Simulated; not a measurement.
# ScCuO2 (delafossite (3R) type): optical response by level, part 2 of 3

How does ScCuO2 (delafossite (3R) type) absorb light if electrons and holes don't interact? The runs, in order: HSE06 for the gap; optics with PBE on 8×8×8; optics with r2SCAN on 8×8×8; optics with PBE and scissors to the HSE06 gap on 8×8×8.

Plane waves, PAW; no local fields, no excitons; no spin polarisation. The steps go on from the part before.

**3. Optics, PBE**

The input, input.yaml:

```yaml
crystal:
  lattice:
    - [1.6079294817, 0.9283385191, 5.676870175]
    - [-1.6079294817, 0.9283385191, 5.676870175]
    - [0.0, -1.8566770382, 5.676870175]
  atoms:
    - { symbol: Cu, position: [0.0, 0.0, 0.0] }
    - { symbol: Sc, position: [0.5, 0.5, 0.5] }
    - { symbol: O, position: [0.1069597852, 0.1069597852, 0.1069597852] }
    - { symbol: O, position: [0.8930402148, 0.8930402148, 0.8930402148] }
kpoints:
  mp_grid: { grid: [8, 8, 8] }
hamiltonian:
  xc: pbe
scf:
  occupations: { method: fixed }
output:
  optics:
    e_range: [0, 14]
    de: 0.05
    sigma: 0.1
    bands: { spectra_wanted_up_to: 14 }
```

Started as:

```
$ dft run input.yaml --threads 4 --pin off --max-ram 3686MiB --backend cpu --events-out ev --progress --plain --runs-dir out
```

The log of the run:

```text
Warning: RAYON_NUM_THREADS=4 ignored (pool sized by the plan → 4); use --threads N
basis.fft_grid_basis auto: the FFT boxes are laid along the combinations [[1, 0, -1], [0, 1, -1], [0, 0, 1]] of the cell's own vectors, 3.216, 3.216 and 5.973 Å long. The dense box has 24×24×40 points. Along the cell's own vectors, as sized, it would have 40×40×40, 2.78 times as many. Of the 12 symmetry operations that the crystal satisfies within crystal.symmetry.tolerance (time reversal apart; of a slab, those that keep its plane) the dense box along the cell's own vectors carries 12, and the one as laid loses 8 of those. basis.fft_grid_basis: typed keeps the cell's own vectors: state it where this run's energies or levels are differenced outside the engine with another run's, or held beside a run that keeps those vectors.
Engine: dft, aarch64-unknown-linux-gnu
Pseudopotentials: kind: paw
Pseudopotential: Cu, paw, valence charge 19, recommended cutoff 420 eV (normal), Cu.paw
Pseudopotential: Sc, paw, valence charge 11, recommended cutoff 420 eV (normal), Sc.paw
Pseudopotential: O, paw, valence charge 6, recommended cutoff 420 eV (normal), O.paw
Functional definition: PBE
  parameter kappa = 0.804
  parameter beta = 0.06672455060314922
  exchange = pbe_x(kappa = kappa, mu = beta*pi^2/3)
  correlation = pbe_c(beta = beta)
Crystal: 4 atoms, lattice volume = 50.843 Å³
Basis set: ecut = 420 eV, 1003 PW (Γ), FFT grids on a1−a3, a2−a3, a3
Bands: 26, of which v1, the nominal top of the filled ones, is band 21 counted from 1 (20 counted from 0)
Symmetry: 12 space group operations
Space group: R-3m (ITA 166), of the structure as read, at distance tolerance 3.7e-5 Å
k-points: 65 of 512
Non-local potential: Cu, projectors of the file, l = 0: 3, l = 1: 2, l = 2: 3, l = 3: 1
Non-local potential: Sc, projectors of the file, l = 0: 3, l = 1: 2, l = 2: 3, l = 3: 1
Non-local potential: O, projectors of the file, l = 0: 2, l = 1: 2, l = 2: 1
PAW form: soft (Blöchl's): semilocal exchange-correlation on the pseudo side does not see the compensation charge
PAW one-centre angular grid: Cu, 590 points (default); XC on 64 Gauss nodes
PAW one-centre angular grid: Sc, 590 points (default); XC on 64 Gauss nodes
PAW one-centre angular grid: O, 110 points (default); XC on 64 Gauss nodes
Initial density: superposition of atomic densities (neutral atoms: chi_scale 0, normalization atom), corrected by the library's trained network
Initial wavefunctions: pseudopotential atomic-orbital guess
Functional: x = pbe(κ = 0.804, μ = 0.2195149727645171), c = pbe(β = 0.06672455060314922)
SCF iter   1: F=—  HF=-9900.370901 eV  |F-HF|=—  |Δ(HF+E_count)|=         —  Δρ=1.00e-3  dr2=1.86e-4  ethr=1.77e-3  ⟨swp⟩=3.7  Hψ=5548  notcnv=0  defer=112
preconditioner: auto → none  [insulator: Δε(μ)=2.223 eV  Ē_g=13.438 eV  n_scr=16 (ndim 8)  ℏωp=29.5 eV  f_vac=0.016  ε∞_Penn≈5.8]
SCF iter   2: F=—  HF=-9900.371643 eV  |F-HF|=—  |Δ(HF+E_count)|=   7.42e-4  Δρ=6.58e-4  dr2=1.32e-4  ethr=4.43e-7  ⟨swp⟩=3.1  Hψ=4198  notcnv=0  defer=192
SCF iter   3: F=—  HF=-9900.371715 eV  |F-HF|=—  |Δ(HF+E_count)|=   7.16e-5  Δρ=6.47e-4  dr2=1.02e-4  ethr=3.13e-7  ⟨swp⟩=2.0  Hψ=2915  notcnv=0  defer=148
SCF iter   4: F=—  HF=-9900.371771 eV  |F-HF|=—  |Δ(HF+E_count)|=   5.59e-5  Δρ=2.36e-4  dr2=1.32e-5  ethr=2.43e-7  ⟨swp⟩=2.0  Hψ=2007  notcnv=0  defer=65
SCF iter   5: F=—  HF=-9900.371793 eV  |F-HF|=—  |Δ(HF+E_count)|=   2.22e-5  Δρ=7.03e-5  dr2=9.77e-7  ethr=3.13e-8  ⟨swp⟩=2.0  Hψ=2410  notcnv=0  defer=65
SCF iter   6: F=—  HF=-9900.371797 eV  |F-HF|=—  |Δ(HF+E_count)|=   3.82e-6  Δρ=2.18e-5  dr2=7.79e-8  ethr=2.33e-9  ⟨swp⟩=2.0  Hψ=2340  notcnv=0  defer=65
SCF iter   7: F=—  HF=-9900.371797 eV  |F-HF|=—  |Δ(HF+E_count)|=   3.62e-7  Δρ=4.82e-6  dr2=6.17e-9  ethr=1.86e-10  ⟨swp⟩=2.0  Hψ=2665  notcnv=0  defer=65
SCF iter   8: F=—  HF=-9900.371797 eV  |F-HF|=—  |Δ(HF+E_count)|=   7.89e-9  Δρ=1.81e-6  dr2=1.36e-9  ethr=1.47e-11  ⟨swp⟩=2.0  Hψ=2657  notcnv=0  defer=65
SCF iter   9: F=—  HF=-9900.371797 eV  |F-HF|=—  |Δ(HF+E_count)|=  1.44e-10  Δρ=7.33e-7  dr2=1.67e-10  ethr=3.23e-12  ⟨swp⟩=2.0  Hψ=2139  notcnv=0  defer=65
SCF iter  10: F=-9900.371797 eV  HF=-9900.371797 eV  |F-HF|=1.82e-12  |Δ(HF+E_count)|=  7.28e-12  Δρ=8.19e-8  dr2=1.99e-12  ethr=1.00e-12  ⟨swp⟩=6.3  Hψ=6061  notcnv=0
SCF 1 converged in 10 iterations: F = -9900.371797 eV  dr2 = 1.99e-12
NSCF: frozen V_eff on 65 k-points
Optics k sum: 0 of 65 k-points
[...]
NSCF: frozen V_eff on 1 k-points
NSCF: frozen V_eff on 1 k-points
NSCF: frozen V_eff on 1 k-points
output.optics: what the bands over the 40 summed would add to eps1, eps2 and the energy-loss function is held between a lower and an upper bound (9 Lanczos steps). eps1, eps2 and their loss function (loss_summed_bands) are given on every row as the summed bands alone make them. Along an axis, on a row where the two bounds hold the loss function to about 1 % of the greater of itself and 0.5 % of |1/eps|, its cell (loss_completed) is given, with the completed eps1 and eps2 that it is formed of (a cell that is left empty reads nan in the table and null in the record). The two bounds hold it so along every axis on all 281 rows up to 14.000 eV. The run works to bound the rows up to 14.000 eV and no higher ones: a peak of the loss function over that energy may be left empty with no warning. To have the run work for it, set output.optics.bands.spectra_wanted_up_to to a higher energy. perfect_screening_sum, loss_f_sum_n_eff and, beside carriers, perfect_screening_limit are those of loss_summed_bands: over the bounded function the two sums would run over rows that are not all bounded, and lack what the bands left out lay past the top of the energy grid. Bounded is said of the bands left out alone, which are those that the basis at basis.ecutwfc holds: it says nothing of that cutoff, of the k-point mesh, of what the sum inside its cells errs by (eps2_relative_error), of the factors of all_electron_strengths, nor of how far the SCF is converged. The bands left out are taken at the k-points, and what their mean over the points' cells stands off that by is in neither bound: the run's estimate of it, which the test of a row counts in, is 0.08 % of |eps| at the most among the values given; where the mean stood off by over 0.5 % the points' spread read 0.1 to 3 times that
SCF converged after 10 iterations
Free energy (F): -9900.371797 eV
Harris-Foulkes:  -9900.371797 eV  (|F-HF|=1.82e-12)
Internal energy: -9900.371797 eV  (E = F + TS)
E sigma→0 (E₀):  -9900.371797 eV
Fermi energy:    9.539599 eV
--- Per-component energies (eV) ---
  E_band       = -627.025547
  E_kinetic    = 914.632964
  E_local      = -6596.062768  (includes V_loc(G=0)·N_el)
  E_nonlocal   = 569.324974
  E_hartree    = 2781.264238
  E_xc         = -342.334980
  E_vxc        = -434.152380  (∫ρ·V_xc dr)
  E_paw        = -2936.793982  (= ΣΔE_a)
  E_vpaw       = -643.302046  (= ΣTr[D̂ρ^β])
  E_aug_tail   = 0.005165  (compensation charges beyond the density's cutoff)
  E_ewald      = -4290.407408
  E_smearing   = -0.000000  (= −TS)
  E_closure    = -0.000000  (closes the sum)
  Σ components = -9900.371797   (vs F -9900.371797, Δ=0.00e0)
--- Band table (eV; the first three rows and the last of 65) ---
  k-point 0: bands = ["-101.6871", "-59.2765", "-58.9799", "-58.9799", "-39.2163", "-18.0112", "-17.6462", "-17.6462", "-9.1583", "-7.8674", "2.9169", "5.0751", "5.0751", "6.3771", "6.6956", "7.4045", "7.4045", "8.2385", "8.2385", "8.6169", "8.6169", "12.0976", "12.9419", "12.9419", "13.8381", "16.0545"]
  k-point 1: bands = ["-101.6871", "-59.2764", "-58.9804", "-58.9800", "-39.2072", "-17.9871", "-17.7441", "-17.6619", "-9.0073", "-7.9381", "3.0965", "4.8401", "5.1654", "6.4060", "6.6181", "7.2033", "7.3980", "8.2186", "8.3049", "8.6520", "8.6728", "12.3111", "12.9043", "13.1530", "13.8218", "15.5018"]
  k-point 2: bands = ["-101.6870", "-59.2763", "-58.9818", "-58.9804", "-39.1852", "-17.9827", "-17.9148", "-17.6997", "-8.6596", "-8.0964", "3.5439", "4.5776", "5.3913", "5.6382", "6.6655", "6.7789", "7.6763", "8.2915", "8.4555", "8.7880", "8.8058", "12.6186", "12.9610", "13.5968", "13.7107", "15.2339"]
  k-point 64: bands = ["-101.6872", "-59.2765", "-58.9799", "-58.9799", "-39.2163", "-18.0138", "-17.6462", "-17.6462", "-8.9757", "-8.1028", "4.1985", "4.6141", "5.3170", "5.3170", "6.6418", "6.6418", "6.7752", "8.2432", "8.2432", "9.2812", "9.2812", "12.9113", "12.9113", "13.4058", "13.5905", "15.5415"]
```

It took 74 s on 4 threads of Arm Neoverse V2, shared host; peak memory 1.1 GiB.

From the head of optics.tsv:

```
# eps_inf(xx yy zz) = 6.563445 6.563445 5.575817
# eps_inf_bands = all
# eps_inf_summed_bands(xx yy zz) = 6.391775 6.391775 5.412336
# eps_inf_completed(xx yy zz) = 6.563445 6.563445 5.575817
# eps2_relative_error = 0.0009
# eps_inf_relative_error = 0.0038
# f_sum_n_eff(xx yy zz) = 15.794659 15.794659 16.664674 of n_electrons = 42.000000
# n_bands = 40
# n_bands_set_by = photon_energy
# valid_up_to_ev = 22.172529
# least_direct_gap_ev = 2.225691e0 at k(fractional) = 0.000000 0.000000 -0.500000, k_point = 4, channel = 0, bands = 20 21 (counted from 0)
```

The dielectric function from optics.tsv (yy equals xx), one row in 9 (narrow peaks fall between the rows):

```csv
E (eV),ε₂ xx,ε₂ zz,ε₁ xx,ε₁ zz
1.95,0.00,0.00,8.44,6.52
2.40,3.02,1.30,10.77,7.53
2.85,5.75,1.89,9.57,8.01
3.30,7.91,5.82,4.60,8.00
3.75,7.59,3.82,4.94,3.37
4.20,6.88,4.20,3.51,4.93
4.65,5.03,2.43,1.16,3.28
5.10,2.86,1.61,0.77,4.84
5.55,2.07,1.68,3.62,7.00
6.00,4.63,8.21,3.44,5.31
6.45,5.16,6.58,3.82,5.81
6.90,4.56,8.97,0.91,0.42
7.35,3.37,3.46,1.27,0.69
7.80,3.48,6.80,1.15,0.29
8.25,3.03,3.31,1.94,-0.60
8.70,3.89,2.90,2.71,0.40
9.15,5.98,3.59,3.01,1.48
9.60,5.39,4.60,-2.49,-0.92
10.05,3.12,2.41,-1.77,-0.54
10.50,1.98,2.24,-1.41,-0.44
10.95,1.53,1.97,-0.90,-0.26
11.40,1.29,1.85,-0.33,0.01
11.85,1.30,1.57,-0.34,0.16
12.30,1.10,2.04,-0.13,-0.27
12.75,0.90,1.37,0.04,-0.37
13.20,0.76,1.05,0.34,-0.06
13.65,1.09,0.98,0.58,0.16
```

Tallest peaks of ε₂ (mean of the periodic axes): 7.4 at 3.20 eV, 6.7 at 6.65 eV, 6.7 at 9.40 eV.

**4. Optics, r2SCAN**

Changes to input.yaml since step 3:

```diff
@@ -13,3 +13,3 @@
 hamiltonian:
-  xc: pbe
+  xc: r2scan
 scf:
```

Started as:

```
$ dft run input.yaml --threads 4 --pin off --max-ram 3686MiB --backend cpu --events-out ev --progress --plain --runs-dir out
```

The log of the run:

```text
Warning: RAYON_NUM_THREADS=4 ignored (pool sized by the plan → 4); use --threads N
basis.fft_grid_basis auto: the FFT boxes are laid along the combinations [[1, 0, -1], [0, 1, -1], [0, 0, 1]] of the cell's own vectors, 3.216, 3.216 and 5.973 Å long. The dense box has 24×24×45 points. Along the cell's own vectors, as sized, it would have 45×45×45, 3.52 times as many. Of the 12 symmetry operations that the crystal satisfies within crystal.symmetry.tolerance (time reversal apart; of a slab, those that keep its plane) the dense box along the cell's own vectors carries 12, and the one as laid loses 8 of those. basis.fft_grid_basis: typed keeps the cell's own vectors: state it where this run's energies or levels are differenced outside the engine with another run's, or held beside a run that keeps those vectors.
[... 2 set-up lines as earlier in the session ...]
Pseudopotential: Cu, paw, valence charge 19, recommended cutoff 500 eV (meta_gga), Cu.paw
Pseudopotential: Sc, paw, valence charge 11, recommended cutoff 500 eV (meta_gga), Sc.paw
Pseudopotential: O, paw, valence charge 6, recommended cutoff 500 eV (meta_gga), O.paw
Functional definition: r2SCAN
  parameter k0 = 0.174
  parameter k1 = 0.065
  parameter a1 = 4.9479
  exchange = r2scan_x(k0 = k0, k1 = k1, a1 = a1)
  correlation = r2scan_c
Crystal: 4 atoms, lattice volume = 50.843 Å³
Basis set: ecut = 500 eV, 1275 PW (Γ), FFT grids on a1−a3, a2−a3, a3, exchange–correlation on 96×96×180 points (64 copies of the dense FFT grid, shifted against one another)
Bands: 26, of which v1, the nominal top of the filled ones, is band 21 counted from 1 (20 counted from 0)
[... 2 set-up lines as earlier in the session ...]
k-points: 65 of 512
[... 4 set-up lines as earlier in the session ...]
PAW frozen core: Cu, regenerated for the run's functional (the file was generated under x = pbe(κ = 0.804, μ = 0.2195149727645171), c = pbe(β = 0.06672455060314922))
PAW frozen core: Sc, regenerated for the run's functional (the file was generated under x = pbe(κ = 0.804, μ = 0.2195149727645171), c = pbe(β = 0.06672455060314922))
PAW frozen core: O, regenerated for the run's functional (the file was generated under x = pbe(κ = 0.804, μ = 0.2195149727645171), c = pbe(β = 0.06672455060314922))
PAW one-centre angular grid: Cu, 590 points (default); XC on 160 Gauss nodes
PAW one-centre angular grid: Sc, 590 points (default); XC on 160 Gauss nodes
PAW one-centre angular grid: O, 302 points (default); XC on 160 Gauss nodes
[... 2 set-up lines as earlier in the session ...]
Functional: x = r2scan, c = r2scan; τ floored in thin density (d = 2e-4 eV/Å³)
SCF iter   1: F=—  HF=-9914.148211 eV  |F-HF|=—  |Δ(HF+E_count)|=         —  Δρ=2.66e-2  dr2=2.74e-1  dr2_τ=1.54e-1  ethr=1.77e-3  ⟨swp⟩=3.7  Hψ=5548  notcnv=0  defer=119
preconditioner: auto → none  [insulator: Δε(μ)=2.955 eV  Ē_g=14.512 eV  n_scr=16 (ndim 8)  ℏωp=29.5 eV  f_vac=0.016  ε∞_Penn≈5.1]
SCF iter   2: F=—  HF=-9914.289497 eV  |F-HF|=—  |Δ(HF+E_count)|=   1.41e-1  Δρ=3.89e-2  dr2=5.44e-1  dr2_τ=7.78e-3  ethr=6.52e-4  ⟨swp⟩=2.1  Hψ=3779  notcnv=0  defer=77  recentre
SCF iter   3: F=—  HF=-9914.183376 eV  |F-HF|=—  |Δ(HF+E_count)|=   1.06e-1  Δρ=8.61e-3  dr2=2.33e-2  dr2_τ=7.78e-4  ethr=6.52e-4  ⟨swp⟩=2.5  Hψ=3161  notcnv=0  defer=157
SCF iter   4: F=—  HF=-9914.180286 eV  |F-HF|=—  |Δ(HF+E_count)|=   3.09e-3  Δρ=2.26e-3  dr2=9.61e-4  dr2_τ=1.49e-4  ethr=5.56e-5  ⟨swp⟩=2.0  Hψ=2263  notcnv=0  defer=191
SCF iter   5: F=—  HF=-9914.180439 eV  |F-HF|=—  |Δ(HF+E_count)|=   1.53e-4  Δρ=3.17e-4  dr2=3.07e-5  dr2_τ=5.52e-6  ethr=2.29e-6  ⟨swp⟩=2.3  Hψ=2446  notcnv=0  defer=192
SCF iter   6: F=—  HF=-9914.180446 eV  |F-HF|=—  |Δ(HF+E_count)|=   6.93e-6  Δρ=1.04e-4  dr2=3.54e-6  dr2_τ=6.47e-7  ethr=7.32e-8  ⟨swp⟩=2.0  Hψ=2340  notcnv=0  defer=65
SCF iter   7: F=—  HF=-9914.180446 eV  |F-HF|=—  |Δ(HF+E_count)|=   8.89e-8  Δρ=3.21e-5  dr2=2.79e-7  dr2_τ=4.64e-8  ethr=8.42e-9  ⟨swp⟩=2.0  Hψ=2737  notcnv=0  defer=65
SCF iter   8: F=—  HF=-9914.180446 eV  |F-HF|=—  |Δ(HF+E_count)|=   2.12e-7  Δρ=8.40e-6  dr2=2.48e-8  dr2_τ=1.01e-9  ethr=6.64e-10  ⟨swp⟩=2.2  Hψ=2584  notcnv=0  defer=65
SCF iter   9: F=—  HF=-9914.180446 eV  |F-HF|=—  |Δ(HF+E_count)|=   1.83e-9  Δρ=1.50e-6  dr2=1.31e-9  dr2_τ=3.67e-11  ethr=5.89e-11  ⟨swp⟩=2.2  Hψ=2443  notcnv=0  defer=65
SCF iter  10: F=—  HF=-9914.180446 eV  |F-HF|=—  |Δ(HF+E_count)|=  1.11e-10  Δρ=2.80e-7  dr2=3.50e-11  dr2_τ=2.86e-12  ethr=3.11e-12  ⟨swp⟩=2.0  Hψ=2530  notcnv=0  defer=65
SCF iter  11: F=-9914.180446 eV  HF=-9914.180446 eV  |F-HF|=3.64e-12  |Δ(HF+E_count)|=  7.28e-12  Δρ=3.43e-8  dr2=3.79e-13  dr2_τ=2.03e-14  ethr=1.00e-12  ⟨swp⟩=7.3  Hψ=5161  notcnv=0
SCF 1 converged in 11 iterations: F = -9914.180446 eV  dr2 = 3.79e-13
NSCF: frozen V_eff on 65 k-points
Optics k sum: 0 of 65 k-points
[...]
NSCF: frozen V_eff on 1 k-points
NSCF: frozen V_eff on 1 k-points
NSCF: frozen V_eff on 1 k-points
output.optics: what the bands over the 40 summed would add to eps1, eps2 and the energy-loss function is held between a lower and an upper bound (10 Lanczos steps). eps1, eps2 and their loss function (loss_summed_bands) are given on every row as the summed bands alone make them. Along an axis, on a row where the two bounds hold the loss function to about 1 % of the greater of itself and 0.5 % of |1/eps|, its cell (loss_completed) is given, with the completed eps1 and eps2 that it is formed of (a cell that is left empty reads nan in the table and null in the record). The two bounds hold it so along every axis on all 281 rows up to 14.000 eV. The run works to bound the rows up to 14.000 eV and no higher ones: a peak of the loss function over that energy may be left empty with no warning. To have the run work for it, set output.optics.bands.spectra_wanted_up_to to a higher energy. perfect_screening_sum, loss_f_sum_n_eff and, beside carriers, perfect_screening_limit are those of loss_summed_bands: over the bounded function the two sums would run over rows that are not all bounded, and lack what the bands left out lay past the top of the energy grid. Bounded is said of the bands left out alone, which are those that the basis at basis.ecutwfc holds: it says nothing of that cutoff, of the k-point mesh, of what the sum inside its cells errs by (eps2_relative_error), of the factors of all_electron_strengths, nor of how far the SCF is converged. The bands left out are taken at the k-points, and what their mean over the points' cells stands off that by is in neither bound: the run's estimate of it, which the test of a row counts in, is 0.08 % of |eps| at the most among the values given; where the mean stood off by over 0.5 % the points' spread read 0.1 to 3 times that
SCF converged after 11 iterations
Free energy (F): -9914.180446 eV
Harris-Foulkes:  -9914.180446 eV  (|F-HF|=3.64e-12)
Internal energy: -9914.180446 eV  (E = F + TS)
E sigma→0 (E₀):  -9914.180446 eV
Fermi energy:    9.421435 eV
--- Per-component energies (eV) ---
  E_band       = -673.064505
  E_kinetic    = 916.374134
  E_local      = -6607.551048  (includes V_loc(G=0)·N_el)
  E_nonlocal   = 572.937623
  E_hartree    = 2791.908133
  E_xc         = -331.904748
  E_vxc        = -478.919913  (∫ρ·V_xc dr)
  E_paw        = -2964.935740  (= ΣΔE_a)
  E_vpaw       = -691.462089  (= ΣTr[D̂ρ^β])
  E_aug_tail   = 0.002090  (compensation charges beyond the density's cutoff)
  E_vtau       = 31.738445  (kinetic-family band-sum trace: ∫τ·v_τ [+ j·A + Jᵃ·Aᵃ] dr)
  E_ewald      = -4290.407408
  E_core_change = -0.603482  (= ΣΔE_core)
  E_smearing   = -0.000000  (= −TS)
  E_closure    = 0.000000  (closes the sum)
  Σ components = -9914.180446   (vs F -9914.180446, Δ=0.00e0)
--- Band table (eV; the first three rows and the last of 65) ---
  k-point 0: bands = ["-105.6225", "-61.6324", "-61.3847", "-61.3847", "-41.4247", "-19.2504", "-18.8612", "-18.8612", "-10.5081", "-9.2181", "2.5652", "4.6580", "4.6580", "6.0173", "6.5907", "7.0013", "7.0013", "8.0156", "8.0156", "8.3905", "8.3905", "12.2580", "13.0994", "13.0994", "14.0050", "16.2683"]
  k-point 1: bands = ["-105.6224", "-61.6323", "-61.3853", "-61.3849", "-41.4157", "-19.2243", "-18.9625", "-18.8768", "-10.3544", "-9.2916", "2.7447", "4.4284", "4.7481", "6.1096", "6.2813", "6.8049", "7.1701", "7.9960", "8.0817", "8.4246", "8.4428", "12.4687", "13.0604", "13.3128", "13.9824", "15.7079"]
  k-point 2: bands = ["-105.6224", "-61.6322", "-61.3867", "-61.3853", "-41.3939", "-19.2129", "-19.1427", "-18.9144", "-10.0039", "-9.4546", "3.1913", "4.1729", "4.9739", "5.2696", "6.3150", "6.3819", "7.5193", "8.1025", "8.2332", "8.5525", "8.5691", "12.7635", "13.1212", "13.7644", "13.8618", "15.4288"]
  k-point 64: bands = ["-105.6225", "-61.6324", "-61.3847", "-61.3847", "-41.4247", "-19.2532", "-18.8612", "-18.8612", "-10.3347", "-9.4375", "3.8253", "4.2955", "4.9032", "4.9032", "6.2628", "6.2628", "6.6645", "8.0199", "8.0199", "9.0229", "9.0229", "13.0707", "13.0707", "13.5824", "13.7247", "15.8492"]
```

It took 92 s on 4 threads of Arm Neoverse V2, shared host; peak memory 1.2 GiB.

From the head of optics.tsv:

```
# eps_inf(xx yy zz) = 5.904755 5.904755 4.939613
# eps_inf_bands = all
# eps_inf_summed_bands(xx yy zz) = 5.736145 5.736145 4.779306
# eps_inf_completed(xx yy zz) = 5.904755 5.904755 4.939613
# eps2_relative_error = 0.0010
# eps_inf_relative_error = 0.0038
# f_sum_n_eff(xx yy zz) = 16.332078 16.332078 17.200996 of n_electrons = 42.000000
# n_bands = 40
# n_bands_set_by = photon_energy
# valid_up_to_ev = 22.950156
# least_direct_gap_ev = 2.465726e0 at k(fractional) = 0.000000 0.000000 -0.500000, k_point = 4, channel = 0, bands = 20 21 (counted from 0)
```

The dielectric function from optics.tsv (yy equals xx), one row in 15 (narrow peaks fall between the rows):

```csv
E (eV),ε₂ xx,ε₂ zz,ε₁ xx,ε₁ zz
2.20,0.00,0.00,7.76,5.75
2.95,4.50,1.20,8.92,6.33
3.70,5.13,5.11,4.42,7.05
4.45,5.37,2.69,3.48,4.21
5.20,3.74,1.64,0.64,3.43
5.95,1.36,1.06,3.04,5.62
6.70,3.81,5.11,3.26,3.53
7.45,4.13,7.30,0.97,-0.40
8.20,3.25,5.31,1.64,1.95
8.95,2.76,2.59,2.11,0.21
9.70,5.58,3.38,3.22,1.74
10.45,3.30,2.61,-1.82,-1.15
11.20,1.79,2.12,-1.01,-0.26
11.95,1.27,1.83,-0.40,0.04
12.70,1.09,1.57,-0.18,0.58
13.45,0.84,1.32,0.11,-0.24
```

Tallest peaks of ε₂ (mean of the periodic axes): 6.6 at 4.05 eV, 6.1 at 7.15 eV, 6.3 at 10.00 eV.

[end of part 2 of 3]
